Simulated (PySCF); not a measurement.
# C₄H₆Te: NMR shieldings, spin-spin couplings, relativistic core levels

Aim: compute the NMR shieldings, spin-spin couplings, relativistic core levels of C₄H₆Te (`C=C(C)C=[Te]`).

Programs: PySCF 2.14.0, with routines of our own; each step states its level. All values are computed. Atoms count from 0.

## 1. The starting structure

11 atoms, charge 0, multiplicity 1; geometry from: GFN2-xTB.

## 2. Relaxing the molecule at PBE0-D3(BJ)/def2-SVP

The job: settings as JSON, then the geometry in Å.

```
{"job": {"xc": "PBE0", "basis": "def2-SVP", "d3": "d3bj", "grid": 1, "maxiter": 30, "shake": 0.01, "kind": "geom"}, "charge": 0, "multiplicity": 1}
C     -0.611820     1.367280     0.098760
C     -0.009480     0.207830    -0.046610
C     -0.581730    -1.040150     0.553500
C      1.247020     0.139960    -0.782510
Te     2.311010    -1.494490    -1.122860
H     -1.557540     1.490570     0.641000
H     -0.228200     2.294660    -0.338120
H      0.171340    -1.459500     1.256550
H     -0.752130    -1.771270    -0.196180
H     -1.492380    -0.837990     1.099000
H      1.542010     1.077260    -1.178190
```

Launch:

```console
OMP_NUM_THREADS=1 python heavy_run.py task.json out
```

This one command runs all jobs of the session in turn.

What it wrote:

```text
step   0  E = -423.70820958  max force = 0.048052
step   1  E = -423.71313115  max force = 0.009433
step   2  E = -423.71335619  max force = 0.002797
step   3  E = -423.71331098  max force = 0.003278
step   4  E = -423.71338576  max force = 0.001172
step   5  E = -423.71338599  max force = 0.001157
step   6  E = -423.71339879  max force = 0.000246
optimisation converged
```

It took 82 s on 1 thread of Intel Xeon Platinum 8259CL at 2.50GHz, shared host; peak memory 0.48 GiB.

Step by step: (the energy doesn't fall at every step)

| step | energy from step 0 (eV) | largest force component (eV/Å) |
| --- | --- | --- |
| 0 | 0.0000 | 2.4709 |
| 1 | -0.1339 | 0.4851 |
| 2 | -0.1400 | 0.1438 |
| 3 | -0.1388 | 0.1686 |
| 4 | -0.1409 | 0.0603 |
| 5 | -0.1409 | 0.0595 |
| 6 | -0.1412 | 0.0126 |

Distances of close pairs at the start and the end, largest changes first:

| bond | before (Å) | after (Å) | change (Å) |
| --- | --- | --- | --- |
| C0–C1 | 1.315 | 1.356 | +0.041 |
| C2–H8 | 1.061 | 1.101 | +0.040 |
| C3–H10 | 1.059 | 1.097 | +0.038 |
| C2–H9 | 1.081 | 1.098 | +0.018 |
| C1–C3 | 1.458 | 1.445 | -0.013 |
| C2–H7 | 1.112 | 1.101 | -0.011 |
| C0–H5 | 1.097 | 1.093 | -0.004 |
| C3–Te4 | 1.980 | 1.982 | +0.002 |

The next job starts from the end point, and lists it.

| at the end point | value |
| --- | --- |
| rotational constants (GHz, main isotopes) | 8.643, 1.226, 1.081 |
| dipole moment (D) | 2.40 |

## 3. NMR shieldings: PBE0/pcJ-1 Te:dyall-v2z, spin–orbit

The job: settings as JSON, then the geometry in Å.

```
{"job": {"kind": "hnmr", "xc": "PBE0", "basis": {"default": "pcJ-1", "Te": "dyall-v2z"}, "rel": "so"}, "charge": 0, "multiplicity": 1}
C     -0.690085     1.467778     0.074430
C     -0.082549     0.269534    -0.106609
C     -0.612999    -0.985973     0.514743
C      1.108976     0.239565    -0.922836
Te     2.225820    -1.335134    -1.371580
H     -1.595007     1.565737     0.680157
H     -0.289934     2.377553    -0.381284
H      0.130229    -1.423079     1.199550
H     -0.807303    -1.748821    -0.255037
H     -1.540291    -0.793987     1.071158
H      1.417726     1.210181    -1.330951
```

With the program's defaults for keys left out, this is: PBE0/pcJ-1 Te:dyall-v2z GIAO NMR shielding, X2C with spin-orbit coupling, screened-nuclear two-electron part, Gaussian nuclei, gas phase.

What it wrote:

```text
spin-free SCF
coarse grid: 43584 points
cycle   1  E = -6949.3020476716  dE =  1.173e-01  |g| = 3.348e-01  |ddm| = 2.969e+00
cycle   2  E = -6949.2896419264  dE =  1.241e-02  |g| = 3.645e-01  |ddm| = 7.446e-01
cycle   3  E = -6949.3141716709  dE = -2.453e-02  |g| = 1.910e-01  |ddm| = 5.809e-01
cycle   4  E = -6949.3231947521  dE = -9.023e-03  |g| = 7.583e-02  |ddm| = 2.830e-01
cycle   5  E = -6949.3250041832  dE = -1.809e-03  |g| = 1.430e-02  |ddm| = 1.101e-01
cycle   6  E = -6949.3250763073  dE = -7.212e-05  |g| = 3.956e-03  |ddm| = 2.308e-02
cycle   7  E = -6949.3250789663  dE = -2.659e-06  |g| = 8.312e-04  |ddm| = 3.138e-03
final grid: 91112 points
cycle   8  E = -6949.3257184751  dE = -2.200e-06  |g| = 3.332e-03  |ddm| = 4.411e-03
cycle   9  E = -6949.3257108478  dE =  7.627e-06  |g| = 5.246e-03  |ddm| = 8.805e-03
cycle  10  E = -6949.3257189433  dE = -8.096e-06  |g| = 1.685e-03  |ddm| = 8.300e-03
cycle  11  E = -6949.3257197414  dE = -7.981e-07  |g| = 6.407e-04  |ddm| = 2.173e-03
cycle  12  E = -6949.3257198497  dE = -1.083e-07  |g| = 4.698e-05  |ddm| = 5.363e-04
cycle  13  E = -6949.3257198502  dE = -5.384e-10  |g| = 6.695e-06  |ddm| = 3.811e-05
converged SCF energy = -6949.3257198502
two-component SCF
cycle   1  E = -6948.4976018606  dE = -6.948e+03  |FDS-SDF| = 1.134e+02
cycle   2  E = -6950.4124018118  dE = -1.915e+00  |FDS-SDF| = 3.738e-01
cycle   3  E = -6950.4135559564  dE = -1.154e-03  |FDS-SDF| = 1.614e-02
cycle   4  E = -6950.4138476834  dE = -2.917e-04  |FDS-SDF| = 1.011e-02
cycle   5  E = -6950.4139535119  dE = -1.058e-04  |FDS-SDF| = 6.340e-03
cycle   6  E = -6950.4140611771  dE = -1.077e-04  |FDS-SDF| = 4.781e-03
cycle   7  E = -6950.4141394054  dE = -7.823e-05  |FDS-SDF| = 2.793e-03
cycle   8  E = -6950.4141616006  dE = -2.220e-05  |FDS-SDF| = 9.798e-04
cycle   9  E = -6950.4141638194  dE = -2.219e-06  |FDS-SDF| = 6.634e-04
cycle  10  E = -6950.4141641272  dE = -3.078e-07  |FDS-SDF| = 1.601e-04
cycle  11  E = -6950.4141641516  dE = -2.440e-08  |FDS-SDF| = 4.613e-05
converged, E = -6950.4141641516

Field gradients (au) and densities at the nuclei (bohr^-3)
atom        Vxx        Vyy        Vzz        centre      nuclear mean
  0 C     -0.1263    -0.2113     0.3376        125.944        125.941
  1 C     -0.1064    -0.2239     0.3304        125.890        125.888
  2 C     -0.0374    -0.0464     0.0838        125.713        125.711
  3 C     -0.1611    -0.2541     0.4152        126.013        126.011
  4 Te     4.6331     5.0250    -9.6581     224909.896     218098.879
  5 H     -0.1395    -0.1566     0.2961          0.471          0.471
  6 H     -0.1375    -0.1578     0.2954          0.471          0.471
  7 H     -0.1340    -0.1473     0.2813          0.468          0.468
  8 H     -0.1336    -0.1473     0.2808          0.468          0.468
  9 H     -0.1357    -0.1514     0.2871          0.474          0.474
 10 H     -0.1357    -0.1515     0.2872          0.470          0.470
without picture change
  4 Te                         -10.4965                    485644.362

Core orbital energies (eV)
atom   shell        mean    spread
  4 Te 1s       -31664.731   0.000
  4 Te 2s        -4879.496   0.000
  4 Te 3s         -980.943   0.000
  4 Te 4s         -170.593   0.000
  4 Te 5s          -17.240   0.000
  4 Te 2p1/2     -4568.193   0.000
  4 Te 2p3/2     -4294.203   0.031
  4 Te 3p1/2      -852.796   0.000
  4 Te 3p3/2      -801.181   0.089
  4 Te 4p1/2      -125.995   0.000
  4 Te 4p3/2      -116.147   0.234
  4 Te 3d3/2      -575.841   0.086
  4 Te 3d5/2      -565.199   0.113
  4 Te 4d3/2       -44.577   0.302
  4 Te 4d5/2       -43.065   0.389

vertical triplet (scalar unrestricted SCF): 0.941 eV

Shielding tensors (ppm)
atom      isotropic    diamagn.    paramagn.     s11        s22        s33       span
  0 C      -315.40      253.48     -568.88    -969.68     -98.13     121.62    1091.30
  1 C       193.05      252.65      -59.61    -394.51     105.43     868.22    1262.73
  2 C       144.00      244.46     -100.47      84.64      99.41     247.95     163.32
  3 C      -537.74      253.11     -790.85   -1272.47    -603.69     262.94    1535.41
  4 Te    -4112.70     4969.17    -9081.87  -18586.54    2831.47    3416.97   22003.52
  5 H        30.94       30.53        0.41    -108.05      99.69     101.17     209.22
  6 H        12.98       30.55      -17.57    -130.60      66.96     102.57     233.17
  7 H        34.07       28.71        5.36     -43.70      69.82      76.09     119.79
  8 H        33.32       28.76        4.56     -38.40      66.31      72.04     110.44
  9 H        27.59       29.76       -2.17      19.07      31.06      32.64      13.57
 10 H       -21.56       30.28      -51.84    -186.92      20.94     101.29     288.21
```

Run time: 7.7 min. Hardware: 1 thread of Intel Xeon Platinum 8259CL at 2.50GHz, shared host; peak memory 1.7 GiB.

A normal end doesn't make this result sound: the reference is near a triplet instability, so Fermi-contact and spin-dipole terms are unreliable.

## 4. Spin-spin couplings: PBE0/pcJ-1 Te:dyall-v2z, spin–orbit

Settings changed since step 3:

```diff
@@ -1,2 +1,2 @@
-{"job": {"kind": "hnmr", "xc": "PBE0", "basis": {"default": "pcJ-1", "Te": "dyall-v2z"}, "rel": "so"}, "charge": 0, "multiplicity": 1}
+{"job": {"kind": "hj", "xc": "PBE0", "basis": {"default": "pcJ-1", "Te": "dyall-v2z"}, "rel": "so", "atoms": [4]}, "charge": 0, "multiplicity": 1}
 C     -0.690085     1.467778     0.074430
```

With the program's defaults for keys left out, this is: PBE0/pcJ-1 Te:dyall-v2z indirect spin-spin coupling, X2C with spin-orbit coupling, screened-nuclear two-electron part, Gaussian nuclei, gas phase.

What it wrote:

```text
spin-free SCF
coarse grid: 43584 points
cycle   1  E = -6949.3020476716  dE =  1.173e-01  |g| = 3.348e-01  |ddm| = 2.969e+00
cycle   2  E = -6949.2896419264  dE =  1.241e-02  |g| = 3.645e-01  |ddm| = 7.446e-01
cycle   3  E = -6949.3141716709  dE = -2.453e-02  |g| = 1.910e-01  |ddm| = 5.809e-01
cycle   4  E = -6949.3231947521  dE = -9.023e-03  |g| = 7.583e-02  |ddm| = 2.830e-01
cycle   5  E = -6949.3250041832  dE = -1.809e-03  |g| = 1.430e-02  |ddm| = 1.101e-01
cycle   6  E = -6949.3250763073  dE = -7.212e-05  |g| = 3.956e-03  |ddm| = 2.308e-02
cycle   7  E = -6949.3250789663  dE = -2.659e-06  |g| = 8.312e-04  |ddm| = 3.138e-03
final grid: 91112 points
cycle   8  E = -6949.3257184751  dE = -2.200e-06  |g| = 3.332e-03  |ddm| = 4.411e-03
cycle   9  E = -6949.3257108478  dE =  7.627e-06  |g| = 5.246e-03  |ddm| = 8.805e-03
cycle  10  E = -6949.3257189433  dE = -8.096e-06  |g| = 1.685e-03  |ddm| = 8.300e-03
cycle  11  E = -6949.3257197414  dE = -7.981e-07  |g| = 6.407e-04  |ddm| = 2.173e-03
cycle  12  E = -6949.3257198497  dE = -1.083e-07  |g| = 4.698e-05  |ddm| = 5.363e-04
cycle  13  E = -6949.3257198502  dE = -5.384e-10  |g| = 6.695e-06  |ddm| = 3.811e-05
converged SCF energy = -6949.3257198502
two-component SCF
cycle   1  E = -6948.4976018606  dE = -6.948e+03  |FDS-SDF| = 1.134e+02
cycle   2  E = -6950.4124018118  dE = -1.915e+00  |FDS-SDF| = 3.738e-01
cycle   3  E = -6950.4135559564  dE = -1.154e-03  |FDS-SDF| = 1.614e-02
cycle   4  E = -6950.4138476834  dE = -2.917e-04  |FDS-SDF| = 1.011e-02
cycle   5  E = -6950.4139535119  dE = -1.058e-04  |FDS-SDF| = 6.340e-03
cycle   6  E = -6950.4140611771  dE = -1.077e-04  |FDS-SDF| = 4.781e-03
cycle   7  E = -6950.4141394054  dE = -7.823e-05  |FDS-SDF| = 2.793e-03
cycle   8  E = -6950.4141616006  dE = -2.220e-05  |FDS-SDF| = 9.798e-04
cycle   9  E = -6950.4141638194  dE = -2.219e-06  |FDS-SDF| = 6.634e-04
cycle  10  E = -6950.4141641272  dE = -3.078e-07  |FDS-SDF| = 1.601e-04
cycle  11  E = -6950.4141641516  dE = -2.440e-08  |FDS-SDF| = 4.613e-05
converged, E = -6950.4141641516

Indirect spin-spin couplings
  i        j     bonds      J/Hz   K/1e19 T2/J   anisotropy/Hz
  4 125Te   0  13C    3     -174.86      181.93      -454.9
  4 125Te   1  13C    2      192.53     -200.31      -481.6
  4 125Te   2  13C    3      -26.75       27.84       -78.6
  4 125Te   3  13C    1      445.06     -463.07      1282.8
  4 125Te   5   1H    4      151.33      -39.60       482.1
  4 125Te   6   1H    4      186.51      -48.80       517.8
  4 125Te   7   1H    4       76.70      -20.07      -251.5
  4 125Te   8   1H    4       71.92      -18.82      -231.3
  4 125Te   9   1H    4       10.83       -2.83        40.7
  4 125Te  10   1H    2      252.76      -66.14       710.7
```

Wall time 5.8 min (1 thread of Intel Xeon Platinum 8259CL at 2.50GHz, shared host); peak memory 1.3 GiB.

A normal end doesn't make this result sound: the reference is near a triplet instability, so Fermi-contact and spin-dipole terms are unreliable.

## 5. Relativistic core levels: PBE0/pcJ-1 Te:dyall-v2z, spin–orbit

Settings changed since step 4:

```diff
@@ -1,2 +1,2 @@
-{"job": {"kind": "hj", "xc": "PBE0", "basis": {"default": "pcJ-1", "Te": "dyall-v2z"}, "rel": "so", "atoms": [4]}, "charge": 0, "multiplicity": 1}
+{"job": {"kind": "hxps", "xc": "PBE0", "basis": {"default": "pcJ-1", "Te": "dyall-v2z"}, "rel": "so", "holes": [[4, "3d"]]}, "charge": 0, "multiplicity": 1}
 C     -0.690085     1.467778     0.074430
```

Level: PBE0/pcJ-1 Te:dyall-v2z core ionisation, delta-SCF with one localised hole, X2C with spin-orbit coupling, screened-nuclear two-electron part, Gaussian nuclei, gas phase.

What it wrote:

```text
spin-free SCF
coarse grid: 43584 points
cycle   1  E = -6949.3020476716  dE =  1.173e-01  |g| = 3.348e-01  |ddm| = 2.969e+00
cycle   2  E = -6949.2896419264  dE =  1.241e-02  |g| = 3.645e-01  |ddm| = 7.446e-01
cycle   3  E = -6949.3141716709  dE = -2.453e-02  |g| = 1.910e-01  |ddm| = 5.809e-01
cycle   4  E = -6949.3231947521  dE = -9.023e-03  |g| = 7.583e-02  |ddm| = 2.830e-01
cycle   5  E = -6949.3250041832  dE = -1.809e-03  |g| = 1.430e-02  |ddm| = 1.101e-01
cycle   6  E = -6949.3250763073  dE = -7.212e-05  |g| = 3.956e-03  |ddm| = 2.308e-02
cycle   7  E = -6949.3250789663  dE = -2.659e-06  |g| = 8.312e-04  |ddm| = 3.138e-03
final grid: 91112 points
cycle   8  E = -6949.3257184751  dE = -2.200e-06  |g| = 3.332e-03  |ddm| = 4.411e-03
cycle   9  E = -6949.3257108478  dE =  7.627e-06  |g| = 5.246e-03  |ddm| = 8.805e-03
cycle  10  E = -6949.3257189433  dE = -8.096e-06  |g| = 1.685e-03  |ddm| = 8.300e-03
cycle  11  E = -6949.3257197414  dE = -7.981e-07  |g| = 6.407e-04  |ddm| = 2.173e-03
cycle  12  E = -6949.3257198497  dE = -1.083e-07  |g| = 4.698e-05  |ddm| = 5.363e-04
cycle  13  E = -6949.3257198502  dE = -5.384e-10  |g| = 6.695e-06  |ddm| = 3.811e-05
converged SCF energy = -6949.3257198502
two-component SCF
cycle   1  E = -6948.4976018606  dE = -6.948e+03  |FDS-SDF| = 1.134e+02
cycle   2  E = -6950.4124018118  dE = -1.915e+00  |FDS-SDF| = 3.738e-01
cycle   3  E = -6950.4135559564  dE = -1.154e-03  |FDS-SDF| = 1.614e-02
cycle   4  E = -6950.4138476834  dE = -2.917e-04  |FDS-SDF| = 1.011e-02
cycle   5  E = -6950.4139535119  dE = -1.058e-04  |FDS-SDF| = 6.340e-03
cycle   6  E = -6950.4140611771  dE = -1.077e-04  |FDS-SDF| = 4.781e-03
cycle   7  E = -6950.4141394054  dE = -7.823e-05  |FDS-SDF| = 2.793e-03
cycle   8  E = -6950.4141616006  dE = -2.220e-05  |FDS-SDF| = 9.798e-04
cycle   9  E = -6950.4141638194  dE = -2.219e-06  |FDS-SDF| = 6.634e-04
cycle  10  E = -6950.4141641272  dE = -3.078e-07  |FDS-SDF| = 1.601e-04
cycle  11  E = -6950.4141641516  dE = -2.440e-08  |FDS-SDF| = 4.613e-05
converged, E = -6950.4141641516

Field gradients (au) and densities at the nuclei (bohr^-3)
atom        Vxx        Vyy        Vzz        centre      nuclear mean
  0 C     -0.1263    -0.2113     0.3376        125.944        125.941
  1 C     -0.1064    -0.2239     0.3304        125.890        125.888
  2 C     -0.0374    -0.0464     0.0838        125.713        125.711
  3 C     -0.1611    -0.2541     0.4152        126.013        126.011
  4 Te     4.6331     5.0250    -9.6581     224909.896     218098.879
  5 H     -0.1395    -0.1566     0.2961          0.471          0.471
  6 H     -0.1375    -0.1578     0.2954          0.471          0.471
  7 H     -0.1340    -0.1473     0.2813          0.468          0.468
  8 H     -0.1336    -0.1473     0.2808          0.468          0.468
  9 H     -0.1357    -0.1514     0.2871          0.474          0.474
 10 H     -0.1357    -0.1515     0.2872          0.470          0.470
without picture change
  4 Te                         -10.4965                    485644.362

Core orbital energies (eV)
atom   shell        mean    spread
  4 Te 1s       -31664.731   0.000
  4 Te 2s        -4879.496   0.000
  4 Te 3s         -980.943   0.000
  4 Te 4s         -170.593   0.000
  4 Te 5s          -17.240   0.000
  4 Te 2p1/2     -4568.193   0.000
  4 Te 2p3/2     -4294.203   0.031
  4 Te 3p1/2      -852.796   0.000
  4 Te 3p3/2      -801.181   0.089
  4 Te 4p1/2      -125.995   0.000
  4 Te 4p3/2      -116.147   0.234
  4 Te 3d3/2      -575.841   0.086
  4 Te 3d5/2      -565.199   0.113
  4 Te 4d3/2       -44.577   0.302
  4 Te 4d5/2       -43.065   0.389

hole in 3d5/2 of atom 4
cycle   1  E = -6928.5183560592  dE = -6.929e+03  |FDS-SDF| = 4.660e+00
cycle   2  E = -6928.6429874451  dE = -1.246e-01  |FDS-SDF| = 3.583e+00
cycle   3  E = -6929.1842603793  dE = -5.413e-01  |FDS-SDF| = 3.830e-01
cycle   4  E = -6929.2087758934  dE = -2.452e-02  |FDS-SDF| = 2.470e-01
cycle   5  E = -6929.2274435915  dE = -1.867e-02  |FDS-SDF| = 2.173e-02
cycle   6  E = -6929.2275585188  dE = -1.149e-04  |FDS-SDF| = 1.699e-02
cycle   7  E = -6929.2276460609  dE = -8.754e-05  |FDS-SDF| = 5.670e-03
cycle   8  E = -6929.2276639827  dE = -1.792e-05  |FDS-SDF| = 1.866e-03
cycle   9  E = -6929.2276670773  dE = -3.095e-06  |FDS-SDF| = 9.042e-04
cycle  10  E = -6929.2276680329  dE = -9.555e-07  |FDS-SDF| = 3.267e-04
cycle  11  E = -6929.2276682824  dE = -2.495e-07  |FDS-SDF| = 1.551e-04
cycle  12  E = -6929.2276683395  dE = -5.710e-08  |FDS-SDF| = 7.105e-05
converged, E = -6929.2276683395

Core binding energies (eV)
atom   line    delta-SCF   -orbital   splitting
  4 Te 3d5/2     576.521     565.20    10.642
```

Wall time 3.7 min (1 thread of Intel Xeon Platinum 8259CL at 2.50GHz, shared host); peak memory 1.4 GiB.

In short:

| quantity | value |
| --- | --- |
| energy from spin-orbit coupling | -1.0884 Eh |

## 6. NMR shieldings: PBE0/pcJ-1 Te:dyall-v2z, spin-free

Settings changed since step 5:

```diff
@@ -1,2 +1,2 @@
-{"job": {"kind": "hxps", "xc": "PBE0", "basis": {"default": "pcJ-1", "Te": "dyall-v2z"}, "rel": "so", "holes": [[4, "3d"]]}, "charge": 0, "multiplicity": 1}
+{"job": {"kind": "hnmr", "xc": "PBE0", "basis": {"default": "pcJ-1", "Te": "dyall-v2z"}, "rel": "sf"}, "charge": 0, "multiplicity": 1}
 C     -0.690085     1.467778     0.074430
```

Level: PBE0/pcJ-1 Te:dyall-v2z GIAO NMR shielding, spin-free X2C, Gaussian nuclei, gas phase.

What it wrote:

```text
spin-free SCF
coarse grid: 43584 points
cycle   1  E = -6949.3020476716  dE =  1.173e-01  |g| = 3.348e-01  |ddm| = 2.969e+00
cycle   2  E = -6949.2896419264  dE =  1.241e-02  |g| = 3.645e-01  |ddm| = 7.446e-01
cycle   3  E = -6949.3141716709  dE = -2.453e-02  |g| = 1.910e-01  |ddm| = 5.809e-01
cycle   4  E = -6949.3231947521  dE = -9.023e-03  |g| = 7.583e-02  |ddm| = 2.830e-01
cycle   5  E = -6949.3250041832  dE = -1.809e-03  |g| = 1.430e-02  |ddm| = 1.101e-01
cycle   6  E = -6949.3250763073  dE = -7.212e-05  |g| = 3.956e-03  |ddm| = 2.308e-02
cycle   7  E = -6949.3250789663  dE = -2.659e-06  |g| = 8.312e-04  |ddm| = 3.138e-03
final grid: 91112 points
cycle   8  E = -6949.3257184751  dE = -2.200e-06  |g| = 3.332e-03  |ddm| = 4.411e-03
cycle   9  E = -6949.3257108478  dE =  7.627e-06  |g| = 5.246e-03  |ddm| = 8.805e-03
cycle  10  E = -6949.3257189433  dE = -8.096e-06  |g| = 1.685e-03  |ddm| = 8.300e-03
cycle  11  E = -6949.3257197414  dE = -7.981e-07  |g| = 6.407e-04  |ddm| = 2.173e-03
cycle  12  E = -6949.3257198497  dE = -1.083e-07  |g| = 4.698e-05  |ddm| = 5.363e-04
cycle  13  E = -6949.3257198502  dE = -5.384e-10  |g| = 6.695e-06  |ddm| = 3.811e-05
converged SCF energy = -6949.3257198502
check of the scalar solution
cycle   1  E = -6949.3257198502  dE = -6.949e+03  |FDS-SDF| = 6.695e-06
cycle   2  E = -6949.3257198502  dE =  8.185e-12  |FDS-SDF| = 1.087e-05
converged, E = -6949.3257198502

Field gradients (au) and densities at the nuclei (bohr^-3)
atom        Vxx        Vyy        Vzz        centre      nuclear mean
  0 C     -0.1304    -0.2157     0.3461        125.947        125.945
  1 C     -0.1080    -0.2238     0.3318        125.891        125.889
  2 C     -0.0385    -0.0473     0.0857        125.713        125.711
  3 C     -0.1737    -0.2624     0.4361        126.020        126.017
  4 Te     4.6692     5.4433   -10.1125     224746.983     217935.846
  5 H     -0.1396    -0.1561     0.2958          0.471          0.471
  6 H     -0.1376    -0.1575     0.2951          0.471          0.471
  7 H     -0.1338    -0.1474     0.2812          0.468          0.468
  8 H     -0.1334    -0.1473     0.2807          0.468          0.468
  9 H     -0.1357    -0.1515     0.2871          0.474          0.474
 10 H     -0.1361    -0.1506     0.2867          0.470          0.470
without picture change
  4 Te                         -10.9776                    485661.934

Core orbital energies (eV)
atom   shell        mean    spread
  4 Te 1s       -31666.365   0.000
  4 Te 2s        -4879.852   0.000
  4 Te 3s         -981.033   0.000
  4 Te 4s         -170.605   0.000
  4 Te 5s          -17.236   0.000
  4 Te 2p        -4381.930   0.050
  4 Te 3p         -817.749   0.144
  4 Te 4p         -119.294   0.360
  4 Te 3d         -569.484   0.132
  4 Te 4d          -43.662   0.467

Shielding tensors (ppm)
atom      isotropic    diamagn.    paramagn.     s11        s22        s33       span
  0 C        42.90      254.51     -211.61     -57.53      52.40     133.84     191.38
  1 C        20.70      253.67     -232.97     -99.40       5.52     155.97     255.37
  2 C       161.70      245.40      -83.70     151.85     157.06     176.20      24.35
  3 C      -128.11      254.00     -382.10    -367.65    -156.49     139.82     507.47
  4 Te    -2300.78     5418.17    -7718.95  -10290.32     -28.52    3416.51   13706.83
  5 H        24.37       30.50       -6.13      20.74      23.78      28.59       7.85
  6 H        25.92       30.51       -4.59      23.21      24.21      30.35       7.14
  7 H        29.04       28.70        0.33      24.42      29.01      33.68       9.26
  8 H        28.94       28.76        0.19      24.08      29.41      33.34       9.26
  9 H        29.51       29.79       -0.27      25.07      28.73      34.74       9.67
 10 H        18.13       30.19      -12.07       7.06      18.24      29.08      22.02
```

Wall time 98 s (1 thread of Intel Xeon Platinum 8259CL at 2.50GHz, shared host); peak memory 1.4 GiB.

[end of part 1 of 2]
